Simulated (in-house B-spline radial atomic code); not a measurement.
# Ac³⁺ in a hard spherical wall

Aim: energy and levels of Ac³⁺ squeezed by an impenetrable sphere of shrinking radius.

The numbers are computed with in-house B-spline radial atomic code version 1 (non-relativistic B3LYP, spherical fractional occupations, point nucleus, basis-set limit), except any that are marked as measured or tabulated.

### Step 1. The system

* element: actinium (Z = 89)
* charge: +3
* electrons: 86
* configuration: [Xe] 4f14 5d10 6s2 6p6
* Hamiltonian: non-relativistic
* nucleus: point

Outer shells as boxes (Hund's rule):

[Xe] 4f14 5d10 6s2 6p6
```
[Xe] core
4f [↑↓][↑↓][↑↓][↑↓][↑↓][↑↓][↑↓]
5d [↑↓][↑↓][↑↓][↑↓][↑↓]
6s [↑↓]
6p [↑↓][↑↓][↑↓]
```

### Step 2. The free system

The run's settings:

```ini
Z = 89
electrons = 86.0
configuration = [Xe] 4f14 5d10 6s2 6p6
hamiltonian = nr
method = b3lyp
spin_polarised = False
```

The program writes no log. Results of the run, from its result record (rounded, main fields):

```text
{
  "status": "converged",
  "scf [iteration, energy, orbital gradient]": [
    [1, -23719.1797249, 1.16],
    [2, -23722.548034, 0.385],
    [3, -23725.7482374, 0.0479],
    [4, -23725.8066651, 0.0147],
    [5, -23725.8102724, 0.00402],
    [6, -23725.8107645, 0.00136],
    [7, -23725.8108152, 0.000308],
    [8, -23725.8108161, 1.1e-05],
    [9, -23725.8108161, 3.5e-07]
  ],
  "energy [hartree]": {"total": -23725.8108161, "kinetic": 23720.809321, "nuclear": -56228.3390675, "coulomb": 9194.45347931, "exact_exchange": -81.5906295148, "xc": -331.143919454},
  "orbitals [hartree, bohr; first row names the columns]": [
    ["name", "occ", "eps", "<r>", "<r^2>", "<1/r>", "r_max", "density_at_nucleus", "spin_orbit_zeta"],
    ["1s", 2.0, -3450.9427, 0.016995, 0.00038585, 88.44, 0.011284, 221650.0, "-"],
    ["2s", 2.0, -595.81562, 0.071221, 0.0059412, 20.941, 0.061104, 24817.0, "-"],
    ["2p", 6.0, -575.61497, 0.060092, 0.0043678, 20.98, 0.047315, "-", 58.624],
    ["3s", 2.0, -149.22866, 0.17781, 0.035999, 8.2192, 0.16552, 5703.6, "-"],
    ["3p", 6.0, -139.42274, 0.16881, 0.032915, 8.1795, 0.15522, "-", 13.13],
    ["3d", 10.0, -121.14529, 0.14653, 0.025006, 8.1233, 0.1212, "-", 2.1709],
    ["4s", 2.0, -37.551128, 0.38191, 0.16401, 3.6934, 0.36271, 1501.2, "-"],
    ["4p", 6.0, -33.078901, 0.38217, 0.1654, 3.614, 0.35986, "-", 3.3174],
    ["4d", 10.0, -24.771446, 0.3803, 0.16614, 3.4559, 0.34818, "-", 0.49577],
    ["5s", 2.0, -8.7336372, 0.80222, 0.71794, 1.6781, 0.75715, 362.66, "-"],
    ["5p", 6.0, -7.0391678, 0.84102, 0.79255, 1.5865, 0.78401, "-", 0.74246],
    ["4f", 14.0, -13.317621, 0.3718, 0.162, 3.1987, 0.29856, "-", 0.097877],
    ["5d", 10.0, -4.1047626, 0.9508, 1.0253, 1.3791, 0.85426, "-", 0.089186],
    ["6s", 2.0, -2.0251645, 1.7801, 3.5254, 0.72159, 1.6385, 69.655, "-"],
    ["6p", 6.0, -1.5337394, 1.9811, 4.3828, 0.64427, 1.7951, "-", 0.1245]
  ],
  "sum_r [bohr^k]": {"-1": 631.7791, "1": 47.04141, "2": 55.60036},
  "density_at_nucleus [bohr^-3]": 508209.0,
  "mass_velocity [hartree]": -5384.714,
  "darwin [hartree]": 3783.405
}
```

It took 0.4 s on 1 thread, shared host.

### Step 3. Wall at 9.05 bohr

Changes to the settings of step 2:

```diff
@@ -6 +6,2 @@
 spin_polarised = False
+wall_radius = 9.05
```

Main fields:

```text
{
  "status": "converged",
  "iterations": 9,
  "energy [hartree]": {"total": -23725.8108162, "kinetic": 23720.809325, "nuclear": -56228.3390985, "coulomb": 9194.45350702, "exact_exchange": -81.5906296143, "xc": -331.143920069},
  "orbitals [hartree, bohr; first row names the columns]": [
    ["name", "occ", "eps", "<r>"],
    ["1s", 2.0, -3450.9427, 0.016995],
    ["2s", 2.0, -595.81562, 0.071221],
    ["2p", 6.0, -575.61497, 0.060092],
    ["3s", 2.0, -149.22866, 0.17781],
    ["3p", 6.0, -139.42274, 0.16881],
    ["3d", 10.0, -121.14529, 0.14653],
    ["4s", 2.0, -37.551128, 0.38191],
    ["4p", 6.0, -33.078901, 0.38217],
    ["4d", 10.0, -24.771445, 0.3803],
    ["5s", 2.0, -8.7336369, 0.80222],
    ["5p", 6.0, -7.0391674, 0.84102],
    ["4f", 14.0, -13.317621, 0.3718],
    ["5d", 10.0, -4.1047623, 0.9508],
    ["6s", 2.0, -2.0251643, 1.7801],
    ["6p", 6.0, -1.5337392, 1.9811]
  ],
  "sum_r [bohr^k]": {"-1": 631.7791, "1": 47.04141, "2": 55.60033},
  "pressure [GPa]": 5.766259e-06,
  "energy_minus_base [hartree]": -5.23650669e-08
}
```

Run time: 0.17 s. Hardware: 1 thread, shared host.

energy_minus_base is the energy less that of the reference run. pressure is −dE/dV on the wall, from the slope of the orbitals there.

### Step 4. Wall at 5.85 bohr

Changes to the settings of step 3:

```diff
@@ -6,2 +6,2 @@
 spin_polarised = False
-wall_radius = 9.05
+wall_radius = 5.85
```

Main fields:

```text
{
  "status": "converged",
  "iterations": 9,
  "energy [hartree]": {"total": -23725.8098628, "kinetic": 23720.8239407, "nuclear": -56228.4523171, "coulomb": 9194.55492416, "exact_exchange": -81.5910053099, "xc": -331.145405301},
  "orbitals [hartree, bohr; first row names the columns]": [
    ["name", "occ", "eps", "<r>"],
    ["1s", 2.0, -3450.9415, 0.016995],
    ["2s", 2.0, -595.81438, 0.071221],
    ["2p", 6.0, -575.61372, 0.060092],
    ["3s", 2.0, -149.22743, 0.17781],
    ["3p", 6.0, -139.42151, 0.16881],
    ["3d", 10.0, -121.14405, 0.14653],
    ["4s", 2.0, -37.549912, 0.38191],
    ["4p", 6.0, -33.077685, 0.38217],
    ["4d", 10.0, -24.770229, 0.3803],
    ["5s", 2.0, -8.7324739, 0.80222],
    ["5p", 6.0, -7.0380115, 0.84103],
    ["4f", 14.0, -13.316405, 0.3718],
    ["5d", 10.0, -4.1036259, 0.95081],
    ["6s", 2.0, -2.0243006, 1.78],
    ["6p", 6.0, -1.5328195, 1.9796]
  ],
  "sum_r [bohr^k]": {"-1": 631.7804, "1": 47.03188, "2": 55.53645},
  "pressure [GPa]": 0.1839662,
  "energy_minus_base [hartree]": 0.000953292321
}
```

It took 0.19 s on 1 thread, shared host.

### Step 5. Wall at 4.66 bohr

Changes to the settings of step 4:

```diff
@@ -6,2 +6,2 @@
 spin_polarised = False
-wall_radius = 5.85
+wall_radius = 4.66
```

Main fields:

```text
{
  "status": "converged",
  "iterations": 9,
  "energy [hartree]": {"total": -23725.7861944, "kinetic": 23721.0837266, "nuclear": -56230.173267, "coulomb": 9196.06786194, "exact_exchange": -81.5965772815, "xc": -331.167938704},
  "orbitals [hartree, bohr; first row names the columns]": [
    ["name", "occ", "eps", "<r>"],
    ["1s", 2.0, -3450.9222, 0.016995],
    ["2s", 2.0, -595.79556, 0.071221],
    ["2p", 6.0, -575.59484, 0.060092],
    ["3s", 2.0, -149.20887, 0.17781],
    ["3p", 6.0, -139.40294, 0.16881],
    ["3d", 10.0, -121.12544, 0.14653],
    ["4s", 2.0, -37.531663, 0.38191],
    ["4p", 6.0, -33.059444, 0.38217],
    ["4d", 10.0, -24.751973, 0.3803],
    ["5s", 2.0, -8.7152211, 0.80227],
    ["5p", 6.0, -7.0208827, 0.84109],
    ["4f", 14.0, -13.298146, 0.3718],
    ["5d", 10.0, -4.0868644, 0.95103],
    ["6s", 2.0, -2.0117055, 1.777],
    ["6p", 6.0, -1.5186194, 1.9613]
  ],
  "sum_r [bohr^k]": {"-1": 631.7997, "1": 46.91921, "2": 54.88545},
  "pressure [GPa]": 6.987937,
  "energy_minus_base [hartree]": 0.0246217043
}
```

Wall time 0.16 s (1 thread, shared host).

### Step 6. Wall at 4.03 bohr

Changes to the settings of step 5:

```diff
@@ -6,2 +6,2 @@
 spin_polarised = False
-wall_radius = 4.66
+wall_radius = 4.03
```

Main fields:

```text
{
  "status": "converged",
  "iterations": 9,
  "energy [hartree]": {"total": -23725.6862571, "kinetic": 23721.9374622, "nuclear": -56235.0671136, "coulomb": 9200.2868125, "exact_exchange": -81.6119658951, "xc": -331.231452282},
  "orbitals [hartree, bohr; first row names the columns]": [
    ["name", "occ", "eps", "<r>"],
    ["1s", 2.0, -3450.8676, 0.016995],
    ["2s", 2.0, -595.74243, 0.071221],
    ["2p", 6.0, -575.54151, 0.060092],
    ["3s", 2.0, -149.15661, 0.17781],
    ["3p", 6.0, -139.35062, 0.16881],
    ["3d", 10.0, -121.073, 0.14653],
    ["4s", 2.0, -37.480474, 0.38191],
    ["4p", 6.0, -33.00827, 0.38218],
    ["4d", 10.0, -24.700752, 0.38031],
    ["5s", 2.0, -8.6674586, 0.80241],
    ["5p", 6.0, -6.9735256, 0.84131],
    ["4f", 14.0, -13.246914, 0.37182],
    ["5d", 10.0, -4.0407618, 0.95175],
    ["6s", 2.0, -1.9760315, 1.7642],
    ["6p", 6.0, -1.4765306, 1.9207]
  ],
  "sum_r [bohr^k]": {"-1": 631.8547, "1": 46.65888, "2": 53.54215},
  "pressure [GPa]": 45.18254,
  "energy_minus_base [hartree]": 0.124558992
}
```

It took 0.16 s on 1 thread, shared host.

### Step 7. Wall at 3.4 bohr

Changes to the settings of step 6:

```diff
@@ -6,2 +6,2 @@
 spin_polarised = False
-wall_radius = 4.03
+wall_radius = 3.4
```

Main fields:

```text
{
  "status": "converged",
  "iterations": 9,
  "energy [hartree]": {"total": -23725.2221798, "kinetic": 23725.0367535, "nuclear": -56250.01914, "coulomb": 9212.84223731, "exact_exchange": -81.657629882, "xc": -331.42440074},
  "orbitals [hartree, bohr; first row names the columns]": [
    ["name", "occ", "eps", "<r>"],
    ["1s", 2.0, -3450.7014, 0.016995],
    ["2s", 2.0, -595.58168, 0.071221],
    ["2p", 6.0, -575.38001, 0.060093],
    ["3s", 2.0, -148.99916, 0.17781],
    ["3p", 6.0, -139.19295, 0.16881],
    ["3d", 10.0, -120.91484, 0.14653],
    ["4s", 2.0, -37.32712, 0.38193],
    ["4p", 6.0, -32.854941, 0.3822],
    ["4d", 10.0, -24.547247, 0.38035],
    ["5s", 2.0, -8.5271808, 0.80295],
    ["5p", 6.0, -6.8347242, 0.84216],
    ["4f", 14.0, -13.09337, 0.37189],
    ["5d", 10.0, -3.906645, 0.95423],
    ["6s", 2.0, -1.860509, 1.7167],
    ["6p", 6.0, -1.3359117, 1.8257]
  ],
  "sum_r [bohr^k]": {"-1": 632.0227, "1": 46.02677, "2": 50.63371},
  "pressure [GPa]": 288.2487,
  "energy_minus_base [hartree]": 0.588636311
}
```

Run time: 0.16 s. Hardware: 1 thread, shared host.

### Step 8. Wall at 3.13 bohr

Changes to the settings of step 7:

```diff
@@ -6,2 +6,2 @@
 spin_polarised = False
-wall_radius = 3.4
+wall_radius = 3.13
```

Main fields:

```text
{
  "status": "converged",
  "iterations": 9,
  "energy [hartree]": {"total": -23724.683101, "kinetic": 23728.1021575, "nuclear": -56262.8806313, "coulomb": 9223.3824241, "exact_exchange": -81.6963934775, "xc": -331.590657842},
  "orbitals [hartree, bohr; first row names the columns]": [
    ["name", "occ", "eps", "<r>"],
    ["1s", 2.0, -3450.5588, 0.016995],
    ["2s", 2.0, -595.44461, 0.071221],
    ["2p", 6.0, -575.24218, 0.060093],
    ["3s", 2.0, -148.8655, 0.17781],
    ["3p", 6.0, -139.05905, 0.16881],
    ["3d", 10.0, -120.78043, 0.14654],
    ["4s", 2.0, -37.197698, 0.38195],
    ["4p", 6.0, -32.725526, 0.38222],
    ["4d", 10.0, -24.417661, 0.38038],
    ["5s", 2.0, -8.4112548, 0.80351],
    ["5p", 6.0, -6.7202875, 0.84303],
    ["4f", 14.0, -12.96374, 0.37196],
    ["5d", 10.0, -3.7968247, 0.95637],
    ["6s", 2.0, -1.7517073, 1.6748],
    ["6p", 6.0, -1.2025703, 1.7599]
  ],
  "sum_r [bohr^k]": {"-1": 632.1672, "1": 45.57733, "2": 48.74655},
  "pressure [GPa]": 645.1185,
  "energy_minus_base [hartree]": 1.12771514
}
```

It took 0.22 s on 1 thread, shared host.

### Step 9. Wall at 2.52 bohr

Changes to the settings of step 8:

```diff
@@ -6,2 +6,2 @@
 spin_polarised = False
-wall_radius = 3.13
+wall_radius = 2.52
```

Main fields:

```text
{
  "status": "converged",
  "iterations": 9,
  "energy [hartree]": {"total": -23720.9250365, "kinetic": 23745.8524014, "nuclear": -56323.2749071, "coulomb": 9270.75745735, "exact_exchange": -81.8789835684, "xc": -332.381004553},
  "orbitals [hartree, bohr; first row names the columns]": [
    ["name", "occ", "eps", "<r>"],
    ["1s", 2.0, -3449.8918, 0.016995],
    ["2s", 2.0, -594.80924, 0.071222],
    ["2p", 6.0, -574.60225, 0.060094],
    ["3s", 2.0, -148.25195, 0.17782],
    ["3p", 6.0, -138.44393, 0.16882],
    ["3d", 10.0, -120.16195, 0.14655],
    ["4s", 2.0, -36.61113, 0.38207],
    ["4p", 6.0, -32.138936, 0.38237],
    ["4d", 10.0, -23.830155, 0.38061],
    ["5s", 2.0, -7.9098622, 0.8069],
    ["5p", 6.0, -6.2278608, 0.8478],
    ["4f", 14.0, -12.375936, 0.37243],
    ["5d", 10.0, -3.3268584, 0.96224],
    ["6s", 2.0, -1.137394, 1.5051],
    ["6p", 6.0, -0.46294969, 1.5378]
  ],
  "sum_r [bohr^k]": {"-1": 632.8458, "1": 44.00948, "2": 42.94885},
  "pressure [GPa]": 4410.267,
  "energy_minus_base [hartree]": 4.8857796
}
```

Wall time 0.16 s (1 thread, shared host).

### Step 10. Wall at 2.17 bohr

Changes to the settings of step 9:

```diff
@@ -6,2 +6,2 @@
 spin_polarised = False
-wall_radius = 2.52
+wall_radius = 2.17
```

Main fields:

```text
{
  "status": "converged",
  "iterations": 9,
  "energy [hartree]": {"total": -23714.1165243, "kinetic": 23774.092085, "nuclear": -56401.1577461, "coulomb": 9328.47841101, "exact_exchange": -82.1172007197, "xc": -333.412073466},
  "orbitals [hartree, bohr; first row names the columns]": [
    ["name", "occ", "eps", "<r>"],
    ["1s", 2.0, -3449.0338, 0.016995],
    ["2s", 2.0, -593.99938, 0.071224],
    ["2p", 6.0, -573.78489, 0.060095],
    ["3s", 2.0, -147.48191, 0.17783],
    ["3p", 6.0, -137.67102, 0.16883],
    ["3d", 10.0, -119.38266, 0.14656],
    ["4s", 2.0, -35.889589, 0.38229],
    ["4p", 6.0, -31.417359, 0.38263],
    ["4d", 10.0, -23.107394, 0.38102],
    ["5s", 2.0, -7.3376758, 0.81161],
    ["5p", 6.0, -5.6682435, 0.85268],
    ["4f", 14.0, -11.65263, 0.37327],
    ["5d", 10.0, -2.7832091, 0.95767],
    ["6s", 2.0, -0.17348892, 1.3495],
    ["6p", 6.0, 0.65683137, 1.3568]
  ],
  "sum_r [bohr^k]": {"-1": 633.7209, "1": 42.62347, "2": 38.60691},
  "pressure [GPa]": 15027.04,
  "energy_minus_base [hartree]": 11.6942918
}
```

It took 0.15 s on 1 thread, shared host.

### Step 11. Wall at 1.74 bohr

Changes to the settings of step 10:

```diff
@@ -6,2 +6,2 @@
 spin_polarised = False
-wall_radius = 2.17
+wall_radius = 1.74
```

Main fields:

```text
{
  "status": "converged",
  "iterations": 8,
  "energy [hartree]": {"total": -23688.4270518, "kinetic": 23869.7362838, "nuclear": -56617.7576345, "coulomb": 9478.63645579, "exact_exchange": -82.7760225047, "xc": -336.266134384},
  "orbitals [hartree, bohr; first row names the columns]": [
    ["name", "occ", "eps", "<r>"],
    ["1s", 2.0, -3446.6502, 0.016996],
    ["2s", 2.0, -591.77049, 0.071229],
    ["2p", 6.0, -571.52955, 0.060101],
    ["3s", 2.0, -145.40993, 0.17788],
    ["3p", 6.0, -135.58792, 0.16889],
    ["3d", 10.0, -117.27356, 0.14663],
    ["4s", 2.0, -34.004667, 0.38313],
    ["4p", 6.0, -29.532565, 0.38365],
    ["4d", 10.0, -21.219948, 0.38257],
    ["5s", 2.0, -5.9550422, 0.81378],
    ["5p", 6.0, -4.2921647, 0.84658],
    ["4f", 14.0, -9.7637392, 0.37658],
    ["5d", 10.0, -1.3487551, 0.91396],
    ["6s", 2.0, 3.0588334, 1.0944],
    ["6p", 6.0, 4.2330523, 1.0838]
  ],
  "sum_r [bohr^k]": {"-1": 636.1546, "1": 40.07663, "2": 31.96788},
  "pressure [GPa]": 82790.07,
  "energy_minus_base [hartree]": 37.3837643
}
```

Run time: 0.14 s. Hardware: 1 thread, shared host.

### Step 12. Wall at 1.5 bohr

Changes to the settings of step 11:

```diff
@@ -6,2 +6,2 @@
 spin_polarised = False
-wall_radius = 1.74
+wall_radius = 1.5
```

Main fields:

```text
{
  "status": "converged",
  "iterations": 8,
  "energy [hartree]": {"total": -23649.31017, "kinetic": 24000.9409759, "nuclear": -56868.1304427, "coulomb": 9640.92825664, "exact_exchange": -83.5243675597, "xc": -339.524592344},
  "orbitals [hartree, bohr; first row names the columns]": [
    ["name", "occ", "eps", "<r>"],
    ["1s", 2.0, -3443.8999, 0.016996],
    ["2s", 2.0, -589.22894, 0.071238],
    ["2p", 6.0, -568.95002, 0.06011],
    ["3s", 2.0, -143.1083, 0.17797],
    ["3p", 6.0, -133.26943, 0.16898],
    ["3d", 10.0, -114.91463, 0.14673],
    ["4s", 2.0, -31.98477, 0.38441],
    ["4p", 6.0, -27.513298, 0.38519],
    ["4d", 10.0, -19.198874, 0.38491],
    ["5s", 2.0, -4.4469579, 0.79497],
    ["5p", 6.0, -2.7311736, 0.81623],
    ["4f", 14.0, -7.7420164, 0.38147],
    ["5d", 10.0, 0.39093237, 0.85437],
    ["6s", 2.0, 7.467911, 0.9318],
    ["6p", 6.0, 8.9135871, 0.92044]
  ],
  "sum_r [bohr^k]": {"-1": 638.9678, "1": 38.06115, "2": 27.56457},
  "pressure [GPa]": 245001.1,
  "energy_minus_base [hartree]": 76.5006461
}
```

Run time: 0.14 s. Hardware: 1 thread, shared host.

### Step 13. Results against the radius

| radius (bohr) | energy above the free system (eV) | pressure (GPa) | highest level (eV) |
| --- | --- | --- | --- |
| 9.05 | below noise | 5.77e-06 | -41.735 (6p) |
| 5.85 | 0.0259 | 0.184 | -41.710 (6p) |
| 4.66 | 0.670 | 6.99 | -41.324 (6p) |
| 4.03 | 3.389 | 45.2 | -40.178 (6p) |
| 3.4 | 16.018 | 288 | -36.352 (6p) |
| 3.13 | 30.687 | 645 | -32.724 (6p) |
| 2.52 | 132.95 | 4410 | -12.598 (6p) |
| 2.17 | 318.22 | 15027 | 17.873 (6p) |
| 1.74 | 1017.26 | 82790 | 115.19 (6p) |
| 1.5 | 2081.69 | 245001 | 242.55 (6p) |

What this shows: For [Xe] 4f14 5d10 6s2 6p6 the energy above the free reference is below noise at 9.05 bohr and 2081.69 eV at 1.5 bohr, where the electrons press on it with 245001 GPa. Its highest level passes zero between 2.52 and 2.17 bohr; in smaller spheres the level is positive, pushed up by confinement, and the wall keeps the electron in. A hard wall is a crude model of an atom's surroundings.

Members of this set that are not shown: 20 used exact exchange with fractional occupations of an open shell, which is unsound here.
